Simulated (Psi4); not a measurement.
# AlBH2OF2 (SMILES O[B](F)[AlH][F]) at PBE/6-31G(d) (spherical functions), part 2 of 2

Psi4 1.11. Earlier steps stand in the parts before.

**3. The distorted shape: a single-point energy at PBE/6-31G(d) (spherical functions)**

Input file input.dat:

```
memory 2200 mb

molecule molecule1 {
  O      0.532780     0.137339     2.993956
  B      0.582280    -0.371761     1.744056
  F      1.241280    -1.520961     1.619456
  Al    -0.341020     0.605439     0.062856
  F     -1.082220     2.016939     0.527156
  H      0.050580     0.966139     3.049956
  H     -0.499600    -0.078200    -2.693300
  symmetry c1
  no_reorient
  no_com
}

set basis 6-31G*
set puream true
set e_convergence 1e-09
set d_convergence 1e-08
set scf_type pk
set dft_radial_points 99
set dft_spherical_points 590

result, w = energy("pbe", return_wfn=True)
```

The run is started by

```console
psi4 input.dat output.dat -n 1
```

output.dat:

```text
Psi4 1.11 release

   => Loading Basis Set <=

    Name: 6-31G*
    Role: ORBITAL
    Keyword: BASIS

         ---------------------------------------------------------
                                   SCF
                              RKS Reference
                        1 Threads,   2098 MiB Core
         ---------------------------------------------------------

  ==> Geometry <==

    Molecular point group: c1
    Full point group: C1

    Geometry (in Angstrom), charge = 0, multiplicity = 1:

       Center              X                  Y                   Z               Mass
    ------------   -----------------  -----------------  -----------------  -----------------
         O            0.532780000000     0.137339000000     2.993956000000    15.994914619570
         B            0.582280000000    -0.371761000000     1.744056000000    11.009305360000
         F            1.241280000000    -1.520961000000     1.619456000000    18.998403162730
         AL          -0.341020000000     0.605439000000     0.062856000000    26.981538530000
         F           -1.082220000000     2.016939000000     0.527156000000    18.998403162730
         H            0.050580000000     0.966139000000     3.049956000000     1.007825032230
         H           -0.499600000000    -0.078200000000    -2.693300000000     1.007825032230

  Running in c1 symmetry.

  Rotational constants: A =      0.10566  B =      0.05888  C =      0.03781 [cm^-1]
  Rotational constants: A =   3167.75487  B =   1765.16510  C =   1133.53666 [MHz]
  Nuclear repulsion =  187.017463964576166

  Charge       = 0
  Multiplicity = 1
  Electrons    = 46
  Nalpha       = 23
  Nbeta        = 23

  ==> Algorithm <==

  SCF Algorithm Type is PK.
  DIIS enabled.
  MOM disabled.
  Fractional occupation disabled.
  Guess Type is SAD.
  Energy threshold   = 1.00e-09
  Density threshold  = 1.00e-08
  Integral threshold = 1.00e-12

  ==> Primary Basis <==

  Basis Set: 6-31G*
    Blend: 6-31G*
    Number of shells: 36
    Number of basis functions: 78
    Number of Cartesian functions: 83
    Spherical Harmonics?: true
    Max angular momentum: 2

  ==> DFT Potential <==

   => LibXC <=

    Version 7.1.2

   => Composite Functional: PBE <=

    PBE GGA Exchange-Correlation Functional

    Deriv               =              1
    GGA                 =           TRUE
    Meta                =          FALSE

    Exchange Hybrid     =          FALSE
    MP2 Hybrid          =          FALSE

   => Exchange Functionals <=

    1.0000     XC_GGA_X_PBE

   => Correlation Functionals <=

    1.0000     XC_GGA_C_PBE

   => LibXC Density Thresholds  <==

    XC_GGA_C_PBE:  1.00E-12
    XC_GGA_X_PBE:  1.00E-15

   => Molecular Quadrature <=

    Radial Scheme          =       TREUTLER
    Pruning Scheme         =           NONE
    Nuclear Scheme         =       TREUTLER

    Blocking Scheme        =         OCTREE
    BS radius alpha        =              1
    Pruning alpha          =              1
    Radial Points          =             99
    Spherical Points       =            590
    Total Points           =         392474
    Total Blocks           =           2901
    Max Points             =            256
    Max Functions          =             76
    Weights Tolerance      =       1.00E-15

  ==> Integral Setup <==

  Using in-core PK algorithm.
   Calculation information:
      Number of atoms:                   7
      Number of AO shells:              36
      Number of primitives:             95
      Number of atomic orbitals:        83
      Number of basis functions:        78

      Integral cutoff                 1.00e-12
      Number of threads:                 1

  Performing in-core PK
  Using 9495642 doubles for integral storage.
  We computed 180885 shell quartets total.
  Whereas there are 222111 unique shell quartets.

  ==> DiskJK: Disk-Based J/K Matrices <==

    J tasked:                  Yes
    K tasked:                   No
    wK tasked:                  No
    Memory [MiB]:              928
    Schwarz Cutoff:          1E-12

  Cached 100.0% of DFT collocation blocks in 0.630 [GiB].

  Minimum eigenvalue in the overlap matrix is 1.8517238638E-02.
  Reciprocal condition number of the overlap matrix is 4.3289799325E-03.
    Using symmetric orthogonalization.

  ==> Pre-Iterations <==

  SCF Guess: Superposition of Atomic Densities via on-the-fly atomic UHF (no occupation information).

   -------------------------
    Irrep   Nso     Nmo
   -------------------------
     A         78      78
   -------------------------
    Total      78      78
   -------------------------

  ==> Iterations <==

                        Total Energy        Delta E     RMS |[F,P]|

   @RKS iter SAD:  -542.28350822581865   -5.42284e+02   0.00000e+00
   @RKS iter   1:  -542.72736143284374   -4.43853e-01   1.02469e-02 ADIIS/DIIS
   @RKS iter   2:  -540.75962221845668    1.96774e+00   2.76388e-02 ADIIS/DIIS
   @RKS iter   3:  -542.94730198461014   -2.18768e+00   3.16377e-03 ADIIS/DIIS
   @RKS iter   4:  -542.95158139005093   -4.27941e-03   2.69994e-03 ADIIS/DIIS
   @RKS iter   5:  -542.96310631233223   -1.15249e-02   1.15974e-03 ADIIS/DIIS
   @RKS iter   6:  -542.97372376010458   -1.06174e-02   5.23918e-04 ADIIS/DIIS
   @RKS iter   7:  -542.97537534769879   -1.65159e-03   1.10536e-04 ADIIS/DIIS
   @RKS iter   8:  -542.97542425010795   -4.89024e-05   5.17906e-05 DIIS
   @RKS iter   9:  -542.97543074340626   -6.49330e-06   1.71956e-05 DIIS
   @RKS iter  10:  -542.97543183239986   -1.08899e-06   2.43800e-06 DIIS
   @RKS iter  11:  -542.97543186986650   -3.74666e-08   3.57780e-07 DIIS
   @RKS iter  12:  -542.97543187025667   -3.90173e-10   4.27004e-08 DIIS
   @RKS iter  13:  -542.97543187026258   -5.91172e-12   1.08984e-08 DIIS
   @RKS iter  14:  -542.97543187026338   -7.95808e-13   2.26825e-09 DIIS
  Energy and wave function converged.

  ==> Post-Iterations <==

   Electrons on quadrature grid:
      Ntotal   =   45.9999971673 ; deviation = -2.833e-06

    Orbital Energies [Eh]
    ---------------------

    Doubly Occupied:

       1A    -55.442206     2A    -24.288774     3A    -24.253551
       4A    -18.823828     5A     -6.597600     6A     -3.986190
       7A     -2.593336     8A     -2.587952     9A     -2.585821
      10A     -1.116864    11A     -1.052444    12A     -0.978909
      13A     -0.551776    14A     -0.472603    15A     -0.429386
      16A     -0.410681    17A     -0.397858    18A     -0.371023
      19A     -0.355930    20A     -0.351835    21A     -0.331622
      22A     -0.289368    23A     -0.202305

    Virtual:

      24A     -0.112585    25A     -0.112297    26A     -0.025863
      27A     -0.001097    28A      0.021263    29A      0.092997
      30A      0.115225    31A      0.148023    32A      0.163362
      33A      0.180370    34A      0.258444    35A      0.292007
      36A      0.352734    37A      0.437286    38A      0.442673
      39A      0.468871    40A      0.486642    41A      0.498210
      42A      0.596583    43A      0.637772    44A      0.704927
      45A      0.747205    46A      0.863321    47A      0.864967
      48A      0.914161    49A      1.045049    50A      1.114077
      51A      1.164288    52A      1.177120    53A      1.209470
      54A      1.240340    55A      1.266012    56A      1.268592
      57A      1.302553    58A      1.441705    59A      1.458119
      60A      1.556530    61A      1.613665    62A      1.649774
      63A      1.687664    64A      1.756390    65A      1.774392
      66A      1.779689    67A      1.864371    68A      1.869144
      69A      1.902696    70A      1.909986    71A      2.123368
      72A      2.143056    73A      2.283510    74A      2.299202
      75A      2.440622    76A      2.567928    77A      2.718626
      78A      3.059348

    Final Occupation by Irrep:
              A
    DOCC [    23 ]
    NA   [    23 ]
    NB   [    23 ]

  @RKS Final Energy:  -542.97543187026338

   => Energetics <=

    Nuclear Repulsion Energy =            187.0174639645761658
    One-Electron Energy =               -1125.6472107926351782
    Two-Electron Energy =                 448.1633392651872327
    DFT Exchange-Correlation Energy =     -52.5090243073914920
    Empirical Dispersion Energy =           0.0000000000000000
    VV10 Nonlocal Energy =                  0.0000000000000000
    Total Energy =                       -542.9754318702633782

Computation Completed

Properties will be evaluated at   0.000000,   0.000000,   0.000000 [a0]

Properties computed using the SCF density matrix

 Multipole Moments:

 ------------------------------------------------------------------------------------
     Multipole            Electronic (a.u.)      Nuclear  (a.u.)        Total (a.u.)
 ------------------------------------------------------------------------------------

 L = 1.  Multiply by 2.5417464519 to convert [e a0] to [Debye]
 Dipole X            :         -7.0301841            7.0352614            0.0050773
 Dipole Y            :        -23.1904078           23.5504378            0.3600300
 Dipole Z            :        -99.3884049          100.4677052            1.0793003
 Magnitude           :                                                    1.1377770

 ------------------------------------------------------------------------------------

	total time  =         10 seconds =       0.17 minutes

    Psi4 run time: 0:00:10.28
```

It took 11 s on 1 thread of Intel Xeon 6975P-C (Granite Rapids), shared host; peak memory 0.95 GiB.

**4. Outcome**

This closing draws on all 2 parts.

Level: PBE/6-31G* (spherical functions).

```
                                                          quantity          value
                                         first shape: total energy  -543.07084 Eh
                                        first shape: dipole moment         0.68 D
                                          first shape: HOMO energy       -6.27 eV
                                          first shape: LUMO energy       -2.56 eV
                                        first shape: HOMO–LUMO gap        3.72 eV
                             first shape: largest force on an atom     0.896 eV/Å
                                     distorted shape: total energy  -542.97543 Eh
                                    distorted shape: dipole moment         2.89 D
                                      distorted shape: HOMO energy       -5.51 eV
                                      distorted shape: LUMO energy       -3.06 eV
                                    distorted shape: HOMO–LUMO gap        2.44 eV
energy change with the Al4–H7 bond stretched from 1.580 to 2.844 Å       2.596 eV
```

With the Al4–H7 bond stretched from 1.580 to 2.844 Å the energy rises by 2.60 eV (60 kcal/mol). The first shape isn't relaxed at this level, so the change isn't measured from a minimum. The largest force (first shape) is 0.90 eV/Å: the shape isn't a stationary point for this species at this level.
